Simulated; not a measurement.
# GeOs4: one candidate of a structure search, part 4 of 4

The task: take a trial cell of GeOs4 to zero force and stress.

DFT PBE, scalar-relativistic, plane waves, PAW. The steps go on from the part before.

### 6 A further run, with the input changed

The input, input.yaml:

```yaml
crystal:
  lattice:
    - [4.4473110751, 0.0, 0.0]
    - [-2.2236555375, 3.8514843696, 0.0]
    - [0.0, 0.0, 5.0685629907]
  atoms:
    - { symbol: Ge, position: [0.0, 0.0, 0.5] }
    - { symbol: Os, position: [0.6666666667, 0.3333333333, 0.5] }
    - { symbol: Os, position: [0.3333333333, 0.6666666667, 0.5] }
    - { symbol: Os, position: [0.6666666667, 0.3333333333, 0.0] }
    - { symbol: Os, position: [0.0, 0.0, 0.0] }
basis:
  ecutwfc: "50 eV"
kpoints:
  mp_grid: { grid: [12, 12, 8] }
hamiltonian:
  xc: pbe
scf:
  occupations: { method: gaussian, width: 0.1 }
  max_iter: 60
output:
  forces: true
  eigenvalues: true
  stress: true
```

Run with:

```bash
dft run input.yaml --threads 1 --pin off --max-ram 2560MiB --backend cpu --events-out ev --progress --plain --runs-dir out
```

The log of the run:

```text
Warning: basis.ecutwfc = 50 eV is below the records' recommended 420 eV, and the density's cutoff is lower with it unless basis.ecutrho_ratio is high enough to keep the records' density cutoff: compare with a run at a higher cutoff
Warning: RAYON_NUM_THREADS=1 ignored (pool sized by the plan → 1); use --threads N
Engine: dft, aarch64-unknown-linux-gnu
Pseudopotentials: kind: paw
Pseudopotential: Ge, paw, valence charge 14, recommended cutoff 420 eV (normal), Ge.paw
Pseudopotential: Os, paw, valence charge 16, recommended cutoff 420 eV (normal), Os.paw
Functional definition: PBE
  parameter kappa = 0.804
  parameter beta = 0.06672455060314922
  exchange = pbe_x(kappa = kappa, mu = beta*pi^2/3)
  correlation = pbe_c(beta = beta)
Crystal: 5 atoms, lattice volume = 86.818 Å³
Basis set: ecut = 50 eV, 71 PW (Γ), exchange–correlation on 24×24×24 points (8 copies of the dense FFT grid, shifted against one another)
Bands: 47, of which v1, the nominal top of the filled ones, is band 39 counted from 1 (38 counted from 0)
Symmetry: 12 space group operations
Space group: P-6m2 (ITA 187), of the structure as read, at distance tolerance 4.4e-5 Å
k-points: 95 of 1152 (time reversal used)
Non-local potential: Ge, projectors of the file, l = 0: 2, l = 1: 2, l = 2: 3, l = 3: 1
Non-local potential: Os, projectors of the file, l = 0: 3, l = 1: 2, l = 2: 2, l = 3: 1
PAW form: soft (Blöchl's): semilocal exchange-correlation on the pseudo side does not see the compensation charge
PAW one-centre angular grid: Ge, 590 points (default); XC on 64 Gauss nodes
PAW one-centre angular grid: Os, 590 points (default); XC on 64 Gauss nodes
Initial density: superposition of atomic densities (neutral atoms: chi_scale 0, normalization atom), corrected by the library's trained network
Initial wavefunctions: pseudopotential atomic-orbital guess
Functional: x = pbe(κ = 0.804, μ = 0.2195149727645171), c = pbe(β = 0.06672455060314922)
SCF iter   1: F=—  HF=-48300.817057 eV  |F-HF|=—  |Δ(HF+E_count)|=         —  Δρ=1.64e0  dr2=1.88e3  ethr=1.77e-3  ⟨swp⟩=1.0  Hψ=6656  notcnv=0
preconditioner: auto → LDOS  [metal: Δε(μ)=0.005 eV  Ē_g=18.527 eV  σ=0.100 eV  W_gap=0.03  n_scr=22 (ndim 8)  ℏωp=33.3 eV  f_vac=0.150  D(μ)=3.44/eV (n_scr^D=22)  β→1.0]
SCF iter   2: F=—  HF=-46877.439469 eV  |F-HF|=—  |Δ(HF+E_count)|=    1.42e3  Δρ=2.50e-1  dr2=6.72e1  ethr=1.77e-3  ⟨swp⟩=6.0  Hψ=24375  notcnv=0  defer=190
SCF iter   3: F=—  HF=-46834.488906 eV  |F-HF|=—  |Δ(HF+E_count)|=    4.30e1  Δρ=4.19e-2  dr2=2.03e0  ethr=1.77e-3  ⟨swp⟩=3.8  Hψ=10181  notcnv=0  defer=184
SCF iter   4: F=—  HF=-46833.115822 eV  |F-HF|=—  |Δ(HF+E_count)|=    1.37e0  Δρ=5.17e-3  dr2=6.07e-2  ethr=1.77e-3  ⟨swp⟩=1.9  Hψ=6185  notcnv=0  defer=183
SCF iter   5: F=—  HF=-46833.086677 eV  |F-HF|=—  |Δ(HF+E_count)|=   2.91e-2  Δρ=1.10e-3  dr2=2.03e-3  ethr=7.78e-5  ⟨swp⟩=2.1  Hψ=5866  notcnv=0  defer=185
SCF iter   6: F=—  HF=-46833.085753 eV  |F-HF|=—  |Δ(HF+E_count)|=   9.24e-4  Δρ=1.19e-4  dr2=2.01e-5  ethr=2.60e-6  ⟨swp⟩=2.1  Hψ=6121  notcnv=0  defer=186
SCF iter   7: F=—  HF=-46833.524519 eV  |F-HF|=—  |Δ(HF+E_count)|=   4.39e-1  Δρ=1.25e-4  dr2=2.82e-5  ethr=2.58e-8  ⟨swp⟩=3.2  Hψ=9397  notcnv=0  defer=188
SCF iter   8: F=—  HF=-46833.524512 eV  |F-HF|=—  |Δ(HF+E_count)|=   6.92e-6  Δρ=5.88e-5  dr2=7.13e-6  ethr=2.58e-8  ⟨swp⟩=1.4  Hψ=4358  notcnv=0  defer=188
SCF iter   9: F=-46833.524510 eV  HF=-46833.524510 eV  |F-HF|=5.76e-8  |Δ(HF+E_count)|=   2.19e-6  Δρ=8.71e-6  dr2=9.25e-8  ethr=1.28e-10  ⟨swp⟩=11.0  Hψ=22271  notcnv=0
the search or the solves at the SCF's close seem to have found levels that the self-consistency loop had missed (the run counts 1). By its estimate they hold under 1e-12 electrons; where the run keeps them, the occupations were computed again with them
Error: refused after 9 iterations: one_centre_occupation = 2.08e0 (threshold 2.00e0); read on the Ge atom at site 0 (counted from 0), in its partial waves of l = 0. The loop had accepted its state. The figure is how many electrons the atom's PAW partial-wave expansion lays in one spin orbital inside its sphere. Of a state that the partial waves describe, at an atom whose sphere does not reach far into another's, it is at most what a level can hold: about one, and more with the corrected tetrahedra; the threshold leaves room over one. Most likely the run has filled a ghost state, a level that the dataset's projectors bind and the atom lacks (a dataset that is sound under one functional can have one under another), or spheres, of atoms or of an atom and its images, overlap so deeply that the expansion counts electrons twice. The SCF's residuals do not see that, and the energy, the forces and the levels can be wrong by many eV: no result is given. To try: another dataset for the element (`hamiltonian.pseudopotentials`: `source: dft` if the run read another table, another `kind`, or another file under `paw`); where atoms stand so close that spheres overlap deeply, one of a smaller sphere or a norm-conserving one, and a check of the cell and the positions; where they do not, in a run that starts from atoms and not from what this one saved, a damped mixing, which may end on a state that leaves the ghost empty: `scf.mixing.preconditioner: none` with `scf.mixing.beta` at its default or smaller; at another step of the mixing, smaller or larger, or under a restart policy an SCF can converge to a state of higher free energy: the input reference at `scf.mixing.restart` says how to compare two converged runs, both of this deck on this dataset (the refused run is not one); this check reads filled levels alone, so hold a damped run's empty levels and gap against another dataset's. If no spheres overlap deeply and the dataset is of this program's library, report it, with the deck
```

Wall time 5.3 s (1 thread of Arm Neoverse V2, shared host); peak memory 0.28 GiB.

### 7 Why it ended so

The SCF settled after 9 cycles, but the program rejected the state: the PAW expansion on Ge puts 2.08 electrons into one spin orbital, where Pauli's rule allows one and the program refuses over 2. Such a state lies outside what the potentials can describe, so there is no result.

The suspect setting: basis.ecutwfc is 50 eV. With so few plane waves the basis is incomplete by a wide margin. The potentials' recommended cutoff is 420 eV.

Fix: set basis.ecutwfc to 420.

### 8 Outcome

What follows sums up all 4 parts. Changes of volume or cell count from the first structure of part 1.

| quantity | value |
| --- | --- |
| symmetry at the end (tolerance 0.05 Å) | space group P-6m2 (No. 187) |
| conventional cell | a = 4.447 Å, b = 4.447 Å, c = 5.069 Å, α = 90.00°, β = 90.00°, γ = 120.00° |
| volume | 17.36 Å³/atom |
| energy over the elements | +1.34 eV/atom |
| gap on the mesh | none (metal) |

**Reading.** The space group P-6m2 (No. 187) is kept, and the volume per atom grows by 10.6 % from the first guess. With a positive formation energy it can't be a ground state. No finished test with a distortion of lower symmetry is shown, so the end may be a saddle point. The runs treat Os without spin-orbit coupling. Other magnetic orders were not searched.
